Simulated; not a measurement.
# C2H10BN: the cost of one run

Program: an electronic-structure code. Level of theory: RKS r2SCAN-D4/6-31G. These are calculated values, not measurements.

### Step 1. The system as given

Bond lengths: B1–C2 1.856 Å, B1–H3 1.171 Å, B1–H4 1.173 Å, B1–N6 1.804 Å, N6–C7 1.440 Å, C2–H8 1.088 Å, C2–H9 1.089 Å, C2–H10 1.086 Å, N6–H11 1.007 Å, C7–H12 1.097 Å, C7–H13 1.100 Å, C7–H14 1.092 Å. Angles (14 of 21 angles, heavy atoms first): C2–B1–N6 95.4°, B1–N6–C7 116.7°, B1–C2–H8 118.0°, B1–C2–H9 118.0°, B1–C2–H10 95.3°, C2–B1–H3 109.9°, C2–B1–H4 109.9°, H3–B1–N6 109.6°, H4–B1–N6 109.1°, B1–N6–H11 111.0°, C7–N6–H11 113.5°, N6–C7–H12 110.4°, N6–C7–H13 113.0°, N6–C7–H14 109.0°.

Structure file:

```xyz
14

B    -0.9334   -0.5649   -0.1376
C     0.0336   -1.3957    1.2109
H    -0.6964   -1.0708   -1.1669
H    -2.0450   -0.4135    0.2033
H     0.1269   -0.0873    0.7225
N    -0.0626    1.0112   -0.0240
C     0.7659    1.3754   -1.1444
H    -0.1275   -1.0621    2.2342
H     1.0913   -1.5872    1.0385
H    -0.4691   -2.3540    1.1179
H    -0.6845    1.7460    0.2710
H     1.3547    2.2713   -0.9099
H     0.1881    1.5734   -2.0598
H     1.4581    0.5580   -1.3556
```

### Step 2. Pulling towards end A

Springs on the bonds that form and break draw the guess towards this end; the thresholds are loose.

input.yaml reads:

```yaml
crystal:
  periodic: [false, false, false]
  atoms:
    - { symbol: B, position_ang: [-0.9334, -0.5649, -0.1376] }
    - { symbol: C, position_ang: [0.0336, -1.3957, 1.2109] }
    - { symbol: H, position_ang: [-0.6964, -1.0708, -1.1669] }
    - { symbol: H, position_ang: [-2.045, -0.4135, 0.2033] }
    - { symbol: H, position_ang: [0.1269, -0.0873, 0.7225] }
    - { symbol: "N", position_ang: [-0.0626, 1.0112, -0.024] }
    - { symbol: C, position_ang: [0.7659, 1.3754, -1.1444] }
    - { symbol: H, position_ang: [-0.1275, -1.0621, 2.2342] }
    - { symbol: H, position_ang: [1.0913, -1.5872, 1.0385] }
    - { symbol: H, position_ang: [-0.4691, -2.354, 1.1179] }
    - { symbol: H, position_ang: [-0.6845, 1.746, 0.271] }
    - { symbol: H, position_ang: [1.3547, 2.2713, -0.9099] }
    - { symbol: H, position_ang: [0.1881, 1.5734, -2.0598] }
    - { symbol: H, position_ang: [1.4581, 0.558, -1.3556] }
basis:
  gaussian: { orbitals: "6-31G" }
hamiltonian:
  xc: r2scan
  dispersion: d4
relax:
  f_tol: 0.15
  max_steps: 25
  restrain:
    - { distance: [0, 5], at: 2.85, k: 30.0 }
    - { distance: [4, 1], at: 2.37, k: 30.0 }
    - { distance: [0, 1], at: 1.6, k: 30.0 }
    - { distance: [4, 5], at: 1.02, k: 30.0 }
```

On the command line:

```
dft run input.yaml --threads 1 --pin off --max-ram 2048MiB --backend cpu --events-out ev --progress --plain --runs-dir out
```

**Question.** How long does this run take on 1 thread of Arm Neoverse V1, shared host, and how much memory does it need?

About 72 s, with a peak of 0.15 GiB.
